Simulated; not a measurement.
# ZnBi: a trial structure relaxed

Where does ZnBi go from the start given, NaTl (B32) type (Fd-3m, No. 227)?

Method: DFT PBE, scalar-relativistic, plane waves, PAW.

**1. The starting structure**

The structure is cubic, space group Fd-3m (No. 227). The conventional cell has a = 7.780 Å, b = 7.780 Å, c = 7.780 Å, α = 90.00°, β = 90.00°, γ = 90.00°. Zn (site symmetry -43m) has 4 Zn at 3.37 Å and 4 Bi at 3.37 Å as nearest neighbours. Bi (site symmetry -43m) is surrounded by 4 Zn at 3.37 Å and 4 Bi at 3.37 Å.

Structure file:

```
Zn Bi
1.0
     0.00000    3.89010    3.89010
     3.89010    0.00000    3.89010
     3.89010    3.89010    0.00000
Zn Bi
2 2
Direct
  0.50000 0.50000 0.50000
  0.75000 0.75000 0.75000
  0.00000 0.00000 0.00000
  0.25000 0.25000 0.25000
```

**2. A first look at the start**

input.yaml reads:

```yaml
crystal:
  lattice:
    - [0.0, 3.8901033265, 3.8901033265]
    - [3.8901033265, 0.0, 3.8901033265]
    - [3.8901033265, 3.8901033265, 0.0]
  atoms:
    - { symbol: Zn, position: [0.5, 0.5, 0.5] }
    - { symbol: Zn, position: [0.75, 0.75, 0.75] }
    - { symbol: Bi, position: [0.0, 0.0, 0.0] }
    - { symbol: Bi, position: [0.25, 0.25, 0.25] }
basis:
  ecutwfc: 420
kpoints:
  mp_grid: { grid: [4, 4, 4] }
hamiltonian:
  xc: pbe
scf:
  occupations: { method: gaussian, width: 0.1 }
  lower_state_search: "off"
output:
  forces: true
  stress: true
  eigenvalues: true
```

On the command line:

```console
dft run input.yaml --threads 1 --pin off --max-ram 2560MiB --backend cpu --events-out ev --progress --plain --runs-dir out
```

The program printed (excerpt; [...] marks lines left out):

```text
[...]
SCF converged after 7 iterations
Free energy (F): -31430.054562 eV
[...]
E sigma→0 (E₀):  -31430.048627 eV
Entropy (-TS):   -0.011870 eV (-2.968 meV/atom)
Fermi energy:    7.916862 eV
[...]
--- Forces (eV/Å), atoms counted from 1 ---
  atom   1  Zn    -0.00000000    -0.00000000     0.00000000
  atom   2  Zn    -0.00000000     0.00000000     0.00000000
  atom   3  Bi     0.00000000     0.00000000     0.00000000
  atom   4  Bi    -0.00000000     0.00000000     0.00000000
[...]
--- Stress (GPa, compression-positive) ---
       -3.240222       0.000000       0.000000
        0.000000      -3.240222      -0.000000
        0.000000      -0.000000      -3.240222
  P = ⅓ Tr σ = -3.2402 GPa (-32.402 kbar)
--- Band table (eV; the first three rows and the last of 8) ---
[...]
```

It took 2.5 s on 1 thread of Intel Xeon Platinum 8375C at 2.90GHz (Ice Lake), shared host; peak memory 0.43 GiB.

The probe gives pressure -3.2 GPa, largest force 0.00 eV/Å, gap on this mesh none (metal). The gap decides the next run's mesh: 10×10×10 points.

**3. Full relaxation**

input.yaml, as its differences from that of step 2:

```diff
@@ -13,3 +13,3 @@
 kpoints:
-  mp_grid: { grid: [4, 4, 4] }
+  mp_grid: { grid: [10, 10, 10] }
 hamiltonian:
@@ -18,3 +18,2 @@
   occupations: { method: gaussian, width: 0.1 }
-  lower_state_search: "off"
 output:
@@ -23 +22,6 @@
   eigenvalues: true
+relax:
+  adjacent_minimum: "off"
+  f_tol: 0.01
+  max_steps: 80
+  cell: { stress_tol: 0.05 }
```

On the command line:

```console
dft run input.yaml --threads 1 --pin off --max-ram 2560MiB --backend cpu --events-out ev --progress --plain --runs-dir out
```

The program printed:

```text
Warning: RAYON_NUM_THREADS=1 ignored (pool sized by the plan → 1); use --threads N
Engine: dft, x86_64-unknown-linux-gnu
Pseudopotentials: kind: paw
Pseudopotential: Zn, paw, valence charge 12, recommended cutoff 420 eV (normal), Zn.paw
Pseudopotential: Bi, paw, valence charge 15, recommended cutoff 420 eV (normal), Bi.paw
Functional definition: PBE
  parameter kappa = 0.804
  parameter beta = 0.06672455060314922
  exchange = pbe_x(kappa = kappa, mu = beta*pi^2/3)
  correlation = pbe_c(beta = beta)
Crystal: 4 atoms, lattice volume = 117.737 Å³
Basis set: ecut = 420 eV, 2277 PW (Γ), exchange–correlation on 80×80×80 points (8 copies of the dense FFT grid, shifted against one another)
Bands: 33, of which v1, the nominal top of the filled ones, is band 27 counted from 1 (26 counted from 0)
Symmetry: 48 space group operations
Space group: Fd-3m (ITA 227), of the structure as read, at distance tolerance 4.9e-5 Å
k-points: 47 of 1000
Non-local potential: Zn, projectors of the file, l = 0: 2, l = 1: 2, l = 2: 3, l = 3: 1
Non-local potential: Bi, projectors of the file, l = 0: 2, l = 1: 2, l = 2: 2, l = 3: 2
PAW form: soft (Blöchl's): semilocal exchange-correlation on the pseudo side does not see the compensation charge
PAW one-centre angular grid: Zn, 590 points (default); XC on 64 Gauss nodes
PAW one-centre angular grid: Bi, 590 points (default); XC on 64 Gauss nodes
Initial density: superposition of atomic densities (neutral atoms: chi_scale 0, normalization atom), corrected by the library's trained network
Initial wavefunctions: pseudopotential atomic-orbital guess
Functional: x = pbe(κ = 0.804, μ = 0.2195149727645171), c = pbe(β = 0.06672455060314922)
SCF iter   1: F=—  HF=-31430.009652 eV  |F-HF|=—  |Δ(HF+E_count)|=         —  Δρ=1.19e-3  dr2=1.40e-3  ethr=1.77e-3  ⟨swp⟩=7.7  Hψ=7217  notcnv=0  defer=1
preconditioner: auto → Kerker (q_TF=auto, 2.396 Å⁻¹)  [metal: Δε(μ)=0.069 eV  Ē_g=14.786 eV  σ=0.100 eV  W_gap=0.37  n_scr=26 (ndim 8)  ℏωp=25.1 eV  f_vac=0.000  D(μ)=1.45/eV (n_scr^D=8)]
SCF iter   2: F=—  HF=-31430.008127 eV  |F-HF|=—  |Δ(HF+E_count)|=   1.53e-3  Δρ=6.16e-4  dr2=5.68e-4  ethr=2.58e-6  ⟨swp⟩=2.0  Hψ=3194  notcnv=0  defer=1
SCF iter   3: F=—  HF=-31430.008179 eV  |F-HF|=—  |Δ(HF+E_count)|=   5.21e-5  Δρ=2.95e-4  dr2=1.50e-4  ethr=1.05e-6  ⟨swp⟩=1.6  Hψ=1564  notcnv=0  defer=1
SCF iter   4: F=—  HF=-31430.008185 eV  |F-HF|=—  |Δ(HF+E_count)|=   5.82e-6  Δρ=5.45e-5  dr2=3.15e-6  ethr=2.77e-7  ⟨swp⟩=2.0  Hψ=1749  notcnv=0  defer=1
SCF iter   5: F=—  HF=-31430.008191 eV  |F-HF|=—  |Δ(HF+E_count)|=   6.13e-6  Δρ=2.55e-5  dr2=4.83e-7  ethr=5.83e-9  ⟨swp⟩=2.0  Hψ=2789  notcnv=0  defer=1
SCF iter   6: F=—  HF=-31430.008191 eV  |F-HF|=—  |Δ(HF+E_count)|=   1.49e-7  Δρ=1.05e-5  dr2=1.04e-7  ethr=1.85e-10  ⟨swp⟩=8.6  Hψ=8117  notcnv=0
SCF iter   7: F=-31430.008191 eV  HF=-31430.008191 eV  |F-HF|=7.92e-9  |Δ(HF+E_count)|=   8.48e-9  Δρ=3.87e-6  dr2=1.57e-8  ethr=1.85e-10  ⟨swp⟩=4.1  Hψ=4678  notcnv=0
SCF 1 converged in 7 iterations: F = -31430.008191 eV  dr2 = 1.57e-8
relax step   1: F+E_penalty+E_count = -31430.00819116 eV  Δ(F+E_penalty+E_count) = +0.000e0 eV  max|allowed force component| = 8.963e-18 eV/Å  Δτ_max = 0.0000 Å  P = -3.732 GPa  Ω = 117.737 Å³  (7 SCF iters, dr2 threshold 1.00e-7 eV, accepted)
Crystal: 4 atoms, lattice volume = 106.740 Å³
Basis set: ecut = 420 eV, 2085 PW (Γ), exchange–correlation on 80×80×80 points (8 copies of the dense FFT grid, shifted against one another)
Initial density: handed on by an earlier stage of this run
Initial wavefunctions: those handed on with the density
iter 1 solved again at ethr=2.70e-6 eV; its pass at ethr=3.10e-3 eV (dr2=1.46e-3 eV) is discarded
SCF iter   1: F=—  HF=-31430.178891 eV  |F-HF|=—  |Δ(HF+E_count)|=         —  Δρ=1.24e-3  dr2=1.95e-3  ethr=2.70e-6  ⟨swp⟩=3.0  Hψ=9767  notcnv=0
preconditioner: auto → Kerker (q_TF=auto, 2.435 Å⁻¹)  [metal: Δε(μ)=0.075 eV  Ē_g=15.061 eV  σ=0.100 eV  W_gap=0.38  n_scr=26 (ndim 8)  ℏωp=26.4 eV  f_vac=0.000  D(μ)=1.33/eV (n_scr^D=8)]
SCF iter   2: F=—  HF=-31430.178669 eV  |F-HF|=—  |Δ(HF+E_count)|=   2.21e-4  Δρ=6.56e-4  dr2=8.65e-4  ethr=2.70e-6  ⟨swp⟩=2.0  Hψ=2021  notcnv=0
SCF iter   3: F=—  HF=-31430.178613 eV  |F-HF|=—  |Δ(HF+E_count)|=   5.61e-5  Δρ=5.28e-4  dr2=3.28e-4  ethr=1.60e-6  ⟨swp⟩=2.0  Hψ=2236  notcnv=0
SCF iter   4: F=—  HF=-31430.178496 eV  |F-HF|=—  |Δ(HF+E_count)|=   1.17e-4  Δρ=1.15e-4  dr2=8.59e-6  ethr=6.07e-7  ⟨swp⟩=2.0  Hψ=2269  notcnv=0
SCF iter   5: F=—  HF=-31430.178499 eV  |F-HF|=—  |Δ(HF+E_count)|=   2.99e-6  Δρ=3.00e-5  dr2=7.92e-7  ethr=1.59e-8  ⟨swp⟩=2.0  Hψ=2300  notcnv=0
SCF iter   6: F=-31430.178499 eV  HF=-31430.178499 eV  |F-HF|=1.38e-10  |Δ(HF+E_count)|=   2.24e-7  Δρ=5.57e-6  dr2=3.38e-8  ethr=7.41e-10  ⟨swp⟩=6.1  Hψ=6922  notcnv=0
SCF 2 converged in 6 iterations: F = -31430.178499 eV  dr2 = 3.38e-8
relax step   2: F+E_penalty+E_count = -31430.17849882 eV  Δ(F+E_penalty+E_count) = -1.703e-1 eV  max|allowed force component| = 9.194e-17 eV/Å  Δτ_max = 0.0000 Å  P = -0.838 GPa  Ω = 106.740 Å³  energy of the carried Pulay correction = +2.749e-3 eV  (6 SCF iters, dr2 threshold 4.00e-7 eV, accepted)
Crystal: 4 atoms, lattice volume = 103.933 Å³
iter 1 solved again at ethr=2.36e-7 eV; its pass at ethr=3.10e-3 eV (dr2=1.27e-4 eV) is discarded
SCF iter   1: F=—  HF=-31430.184634 eV  |F-HF|=—  |Δ(HF+E_count)|=         —  Δρ=4.30e-4  dr2=1.89e-4  ethr=2.36e-7  ⟨swp⟩=3.0  Hψ=9427  notcnv=0
preconditioner: auto → Kerker (q_TF=auto, 2.446 Å⁻¹)  [metal: Δε(μ)=0.071 eV  Ē_g=15.158 eV  σ=0.100 eV  W_gap=0.38  n_scr=26 (ndim 8)  ℏωp=26.8 eV  f_vac=0.000  D(μ)=1.37/eV (n_scr^D=8)]
SCF iter   2: F=—  HF=-31430.184603 eV  |F-HF|=—  |Δ(HF+E_count)|=   3.05e-5  Δρ=1.90e-4  dr2=7.31e-5  ethr=2.36e-7  ⟨swp⟩=2.0  Hψ=2021  notcnv=0
SCF iter   3: F=—  HF=-31430.184594 eV  |F-HF|=—  |Δ(HF+E_count)|=   9.16e-6  Δρ=1.62e-4  dr2=3.06e-5  ethr=1.35e-7  ⟨swp⟩=2.0  Hψ=2202  notcnv=0
SCF iter   4: F=—  HF=-31430.184585 eV  |F-HF|=—  |Δ(HF+E_count)|=   8.93e-6  Δρ=4.13e-5  dr2=1.33e-6  ethr=5.66e-8  ⟨swp⟩=2.0  Hψ=2241  notcnv=0
SCF iter   5: F=-31430.184585 eV  HF=-31430.184586 eV  |F-HF|=4.26e-8  |Δ(HF+E_count)|=   2.10e-7  Δρ=7.16e-6  dr2=5.83e-8  ethr=7.41e-10  ⟨swp⟩=6.9  Hψ=7541  notcnv=0
SCF 3 converged in 5 iterations: F = -31430.184585 eV  dr2 = 5.83e-8
relax step   3: F+E_penalty+E_count = -31430.18458547 eV  Δ(F+E_penalty+E_count) = -6.087e-3 eV  max|allowed force component| = 1.480e-16 eV/Å  Δτ_max = 0.0000 Å  P = +0.258 GPa  Ω = 103.933 Å³  energy of the carried Pulay correction = +3.494e-3 eV  (5 SCF iters, dr2 threshold 4.00e-7 eV, accepted)
Crystal: 4 atoms, lattice volume = 104.581 Å³
iter 1 solved again at ethr=1.99e-8 eV; its pass at ethr=3.10e-3 eV (dr2=1.07e-5 eV) is discarded
SCF iter   1: F=—  HF=-31430.184915 eV  |F-HF|=—  |Δ(HF+E_count)|=         —  Δρ=1.08e-4  dr2=1.09e-5  ethr=1.99e-8  ⟨swp⟩=3.6  Hψ=8694  notcnv=0
preconditioner: auto → Kerker (q_TF=auto, 2.444 Å⁻¹)  [metal: Δε(μ)=0.072 eV  Ē_g=15.144 eV  σ=0.100 eV  W_gap=0.39  n_scr=26 (ndim 8)  ℏωp=26.7 eV  f_vac=0.000  D(μ)=1.36/eV (n_scr^D=8)]
SCF iter   2: F=—  HF=-31430.184908 eV  |F-HF|=—  |Δ(HF+E_count)|=   6.39e-6  Δρ=4.35e-5  dr2=3.75e-6  ethr=1.99e-8  ⟨swp⟩=2.0  Hψ=2021  notcnv=0
SCF iter   3: F=—  HF=-31430.184908 eV  |F-HF|=—  |Δ(HF+E_count)|=   6.43e-7  Δρ=3.61e-5  dr2=1.71e-6  ethr=6.94e-9  ⟨swp⟩=2.0  Hψ=2117  notcnv=0
SCF iter   4: F=-31430.184907 eV  HF=-31430.184907 eV  |F-HF|=2.59e-8  |Δ(HF+E_count)|=   4.27e-7  Δρ=1.03e-5  dr2=8.77e-8  ethr=3.08e-10  ⟨swp⟩=4.9  Hψ=7931  notcnv=0
SCF 4 converged in 4 iterations: F = -31430.184907 eV  dr2 = 8.77e-8
relax step   4: F+E_penalty+E_count = -31430.18490720 eV  Δ(F+E_penalty+E_count) = -3.217e-4 eV  max|allowed force component| = 1.480e-16 eV/Å  Δτ_max = 0.0000 Å  P = -0.011 GPa  Ω = 104.581 Å³  energy of the carried Pulay correction = +3.320e-3 eV  (4 SCF iters, dr2 threshold 1.66e-7 eV, accepted)
Basis set: ecut = 420 eV, 2085 PW (Γ), exchange–correlation on 72×72×72 points (8 copies of the dense FFT grid, shifted against one another)
Initial wavefunctions: pseudopotential atomic-orbital guess (no wavefunctions were taken with the density)
iter 1 solved again at ethr=2.06e-7 eV; its pass at ethr=3.10e-3 eV (dr2=1.11e-4 eV) is discarded
SCF iter   1: F=—  HF=-31430.181594 eV  |F-HF|=—  |Δ(HF+E_count)|=         —  Δρ=1.71e-4  dr2=7.90e-6  ethr=2.06e-7  ⟨swp⟩=3.2  Hψ=11680  notcnv=0
preconditioner: auto → Kerker (q_TF=auto, 2.444 Å⁻¹)  [metal: Δε(μ)=0.072 eV  Ē_g=15.143 eV  σ=0.100 eV  W_gap=0.39  n_scr=26 (ndim 8)  ℏωp=26.7 eV  f_vac=0.000  D(μ)=1.36/eV (n_scr^D=8)]
SCF iter   2: F=—  HF=-31430.181580 eV  |F-HF|=—  |Δ(HF+E_count)|=   1.41e-5  Δρ=2.04e-4  dr2=2.10e-5  ethr=1.46e-8  ⟨swp⟩=2.0  Hψ=2304  notcnv=0
SCF iter   3: F=—  HF=-31430.181594 eV  |F-HF|=—  |Δ(HF+E_count)|=   1.34e-5  Δρ=4.74e-5  dr2=9.91e-7  ethr=1.46e-8  ⟨swp⟩=2.0  Hψ=2234  notcnv=0
SCF iter   4: F=—  HF=-31430.181592 eV  |F-HF|=—  |Δ(HF+E_count)|=   1.27e-6  Δρ=8.04e-6  dr2=6.21e-8  ethr=1.84e-9  ⟨swp⟩=2.2  Hψ=2291  notcnv=0
SCF iter   5: F=—  HF=-31430.181592 eV  |F-HF|=—  |Δ(HF+E_count)|=   1.40e-7  Δρ=2.17e-6  dr2=3.93e-9  ethr=1.15e-10  ⟨swp⟩=2.0  Hψ=2241  notcnv=0
SCF iter   6: F=—  HF=-31430.181592 eV  |F-HF|=—  |Δ(HF+E_count)|=   2.88e-9  Δρ=5.39e-7  dr2=5.97e-10  ethr=7.29e-12  ⟨swp⟩=2.1  Hψ=2506  notcnv=0
SCF iter   7: F=-31430.181592 eV  HF=-31430.181592 eV  |F-HF|=2.18e-11  |Δ(HF+E_count)|=  1.09e-11  Δρ=1.51e-7  dr2=3.04e-11  ethr=1.00e-12  ⟨swp⟩=3.9  Hψ=6457  notcnv=0
SCF 5 converged in 7 iterations: F = -31430.181592 eV  dr2 = 3.04e-11
relax step   5: F+E_penalty+E_count = -31430.18159244 eV  Δ(F+E_penalty+E_count) = +3.315e-3 eV  max|allowed force component| = 1.469e-16 eV/Å  Δτ_max = 0.0000 Å  P = -0.017 GPa  Ω = 104.581 Å³  stress off target by 1.70e-2 GPa  SCF on the basis re-selected at this cell (its energy is not comparable with the rows above)  (7 SCF iters)
basis re-selected at this cell: Δ(F+E_penalty+E_count) = +3.315e-3 eV, ΔP = -0.006 GPa vs the last step (what re-selecting the basis moved, of the pressure what is left beyond the Pulay correction that the steps carried, after the strain that the cell walked since its last selection, with what the two solves' SCF thresholds leave and, on support functions, any second-order correction that the steps lacked; it is no measure of the basis error at this ecutwfc). The dense FFT grid was sized anew with the basis: this SCF ran on 36×36×36 points, the steps before it on 40×40×40, so part of this shift can come from that change (see relax.cell in the input reference). This SCF's stress stands 1.70e-2 GPa from its target on what of the cell is left free (relax.cell.stress_tol is 5.00e-2 GPa) and its largest allowed force component is 1.47e-16 eV/Å (relax.f_tol is 1.00e-2 eV/Å): within both
SCF converged after 7 iterations
Free energy (F): -31430.181592 eV
Harris-Foulkes:  -31430.181592 eV  (|F-HF|=2.18e-11)
Internal energy: -31430.174784 eV  (E = F + TS)
E sigma→0 (E₀):  -31430.178188 eV
Entropy (-TS):   -0.006808 eV (-1.702 meV/atom)
Fermi energy:    9.729503 eV
--- Per-component energies (eV) ---
  E_band       = -139.047262
  E_kinetic    = 863.400136
  E_local      = -6295.540938  (includes V_loc(G=0)·N_el)
  E_nonlocal   = 2344.933632
  E_hartree    = 2349.545342
  E_xc         = -575.327865
  E_vxc        = -389.776890  (∫ρ·V_xc dr)
  E_paw        = -24978.890191  (= ΣΔE_a)
  E_vpaw       = -1361.152417  (= ΣTr[D̂ρ^β])
  E_aug_tail   = -0.001594  (compensation charges beyond the density's cutoff)
  E_ewald      = -5138.293306
  E_smearing   = -0.006808  (= −TS)
  E_closure    = 0.000000  (closes the sum)
  Σ components = -31430.181592   (vs F -31430.181592, Δ=0.00e0)
--- Forces (eV/Å), atoms counted from 1 ---
  atom   1  Zn    -0.00000000    -0.00000000    -0.00000000
  atom   2  Zn     0.00000000     0.00000000     0.00000000
  atom   3  Bi     0.00000000     0.00000000     0.00000000
  atom   4  Bi    -0.00000000    -0.00000000    -0.00000000
  max |Σ_I F_I| component: 1.39e-17 eV/Å
--- Stress (GPa, compression-positive) ---
       -0.017037      -0.000000      -0.000000
       -0.000000      -0.017037      -0.000000
       -0.000000      -0.000000      -0.017037
  P = ⅓ Tr σ = -0.0170 GPa (-0.170 kbar)
--- Band table (eV; the first three rows and the last of 47) ---
  k-point 0: bands = ["-13.2975", "-13.2975", "-13.2975", "-13.2621", "-13.2621", "-13.1374", "-13.1374", "-13.1318", "-13.1318", "-13.1318", "-3.0578", "1.1577", "2.8640", "2.8640", "2.8640", "2.8940", "2.8940", "2.9979", "2.9979", "2.9979", "3.0798", "3.0798", "6.4179", "7.9464", "7.9464", "7.9464", "9.0636", "9.0636", "9.0636", "10.7326", "11.6980", "11.6980", "11.6980"]
  k-point 1: bands = ["-13.3001", "-13.3001", "-13.2962", "-13.2585", "-13.2585", "-13.1441", "-13.1441", "-13.1333", "-13.1258", "-13.1258", "-2.9974", "1.0308", "2.8546", "2.8546", "2.8877", "2.9049", "2.9049", "2.9902", "2.9968", "2.9968", "3.0796", "3.0796", "6.1949", "7.7589", "7.7887", "7.7887", "9.2417", "9.2417", "9.5714", "10.4055", "11.6249", "11.6249", "12.5488"]
  k-point 2: bands = ["-13.3052", "-13.3052", "-13.2928", "-13.2508", "-13.2508", "-13.1525", "-13.1525", "-13.1374", "-13.1193", "-13.1193", "-2.8226", "0.6957", "2.8439", "2.8439", "2.8994", "2.9149", "2.9149", "2.9988", "2.9988", "3.0123", "3.0785", "3.0785", "5.5936", "7.5194", "7.5194", "8.0132", "9.2595", "9.4671", "9.4671", "11.4440", "11.6707", "11.6707", "13.9612"]
  k-point 46: bands = ["-13.3261", "-13.3261", "-13.2336", "-13.2336", "-13.2011", "-13.2011", "-13.1834", "-13.1834", "-13.0972", "-13.0972", "-1.2643", "-1.2643", "2.8903", "2.8903", "2.9251", "2.9251", "2.9881", "2.9881", "3.0128", "3.0128", "3.0961", "3.0961", "4.6034", "4.6034", "7.9960", "7.9960", "9.5489", "9.5489", "13.1666", "13.1666", "13.9205", "13.9205", "15.7165"]
--- Relaxed structure (4 steps of the walk, 4 accepted, 1 SCFs on fresh bases) ---
  F+E_penalty+E_count = -31430.18159244 eV   max|allowed force component| = 1.469e-16 eV/Å   (the final SCF, on the basis selected at the relaxed cell)
  cell:  # Å, volume = 104.5809 Å³
    - [2.573162876612273e-33, 3.739447421876852, 3.739447421876852]
    - [3.739447421876852, 2.5859013066945116e-33, 3.739447421876852]
    - [3.739447421876852, 3.739447421876852, 2.8406699083392912e-33]
  atoms:
    - { symbol: Zn, position: [0.5, 0.5, 0.5] }
    - { symbol: Zn, position: [0.7500000000000001, 0.7500000000000001, 0.7500000000000001] }
    - { symbol: Bi, position: [-4.544721194404297e-34, 7.718934976141426e-34, 1.3266718039835517e-34] }
    - { symbol: Bi, position: [0.25, 0.25, 0.25] }
```

Wall time 55 s (1 thread of Intel Xeon Platinum 8375C at 2.90GHz (Ice Lake), shared host); peak memory 0.53 GiB.

Step by step:

| step | energy from step 1 (eV/cell) | largest force component (eV/Å) | pressure (GPa) | volume (Å³) |
| --- | --- | --- | --- | --- |
| 1 | 0.0000 | 0.0000 | -3.73 | 117.74 |
| 2 | -0.1703 | 0.0000 | -0.84 | 106.74 |
| 3 | -0.1764 | 0.0000 | 0.26 | 103.93 |
| 4 | -0.1767 | 0.0000 | -0.01 | 104.58 |
| 5 | -0.1734 | 0.0000 | -0.02 | 104.58 |

Step 1 is the start. Step 5 repeats the geometry before it on a plane-wave basis chosen anew for that cell, so its energy need not be comparable with the rows above.

Lengths and angles in the start's conventional setting:

|  | before | after | change |
| --- | --- | --- | --- |
| a (Å) | 7.780 | 7.479 | -3.9 % |
| b (Å) | 7.780 | 7.479 | -3.9 % |
| c (Å) | 7.780 | 7.479 | -3.9 % |
| volume (Å³/atom) | 29.43 | 26.15 | -11.2 % |
| shortest distance (Å) | 3.369 | 3.238 | -3.9 % |
| space group (0.01 Å) | Fd-3m | Fd-3m | same |

Forces and stress were held to the start's 48 operations: a distortion of lower symmetry was not tested.

**4. Changed: xc_grid 3, xc lda, n_extra_bands 4**

input.yaml reads:

```yaml
crystal:
  lattice:
    - [0.0, 3.7394474219, 3.7394474219]
    - [3.7394474219, 0.0, 3.7394474219]
    - [3.7394474219, 3.7394474219, 0.0]
  atoms:
    - { symbol: Zn, position: [0.5, 0.5, 0.5] }
    - { symbol: Zn, position: [0.75, 0.75, 0.75] }
    - { symbol: Bi, position: [0.0, 0.0, 0.0] }
    - { symbol: Bi, position: [0.25, 0.25, 0.25] }
basis:
  ecutwfc: 420
  xc_grid: 3
kpoints:
  mp_grid: { grid: [10, 10, 10] }
hamiltonian:
  xc: lda
scf:
  occupations: { method: gaussian, width: 0.1 }
  n_extra_bands: 4
output:
  forces: true
  eigenvalues: true
  stress: true
```

On the command line:

```console
dft run input.yaml --threads 1 --pin off --max-ram 2560MiB --backend cpu --events-out ev --progress --plain --runs-dir out
```

The program printed (excerpt; [...] marks lines left out):

```text
Warning: RAYON_NUM_THREADS=1 ignored (pool sized by the plan → 1); use --threads N
scf.n_extra_bands = 4 over 27 filled bands (N_el = 54.0): the run solves 31 bands
[...]
[... 3 set-up lines as earlier in the session ...]
Functional definition: SPW92
[...]
Crystal: 4 atoms, lattice volume = 104.581 Å³
Basis set: ecut = 420 eV, 2085 PW (Γ), exchange–correlation on 108×108×108 points (27 copies of the dense FFT grid, shifted against one another)
Bands: 31, of which v1, the nominal top of the filled ones, is band 27 counted from 1 (26 counted from 0)
[... 1 set-up line as earlier in the session ...]
Space group: Fd-3m (ITA 227), of the structure as read, at distance tolerance 4.7e-5 Å
k-points: 47 of 1000
[...]
SCF iter   1: F=—  HF=-30662.802788 eV  |F-HF|=—  |Δ(HF+E_count)|=         —  Δρ=4.33e-3  dr2=8.56e-3  ethr=1.77e-3  ⟨swp⟩=6.1  Hψ=6371  notcnv=0
[...]
SCF iter   7: F=-30662.800537 eV  HF=-30662.800537 eV  |F-HF|=3.17e-8  |Δ(HF+E_count)|=   1.59e-7  Δρ=6.98e-6  dr2=4.68e-8  ethr=1.85e-10  ⟨swp⟩=6.6  Hψ=7325  notcnv=0
[...]
SCF converged after 7 iterations
Free energy (F): -30662.800537 eV
[...]
E sigma→0 (E₀):  -30662.797252 eV
Entropy (-TS):   -0.006569 eV (-1.642 meV/atom)
Fermi energy:    9.343890 eV
[...]
--- Forces (eV/Å), atoms counted from 1 ---
  atom   1  Zn    -0.00000000     0.00000000     0.00000000
  atom   2  Zn    -0.00000000     0.00000000    -0.00000000
  atom   3  Bi    -0.00000000     0.00000000    -0.00000000
  atom   4  Bi     0.00000000     0.00000000     0.00000000
[...]
--- Stress (GPa, compression-positive) ---
       -4.260665      -0.000000       0.000000
        0.000000      -4.260665       0.000000
       -0.000000       0.000000      -4.260665
  P = ⅓ Tr σ = -4.2607 GPa (-42.607 kbar)
--- Band table (eV; the first three rows and the last of 47) ---
[...]
```

Wall time 11 s (1 thread of Intel Xeon Platinum 8375C at 2.90GHz (Ice Lake), shared host); peak memory 0.49 GiB.

```
    run     ending   energy change  pressure (GPa)  gap (eV)  force (eV/Å)  cycles  time
 step 3  converged               -             0.0      0.00          0.00       -  55 s
variant  converged  not comparable            -4.3      0.00          0.00       7  11 s
```

After a change of functional the difference of the totals has no physical meaning; the pressure goes from 0.0 to -4.3 GPa. The numerical grids changed too.

(Part 1 of 2 ends here.)
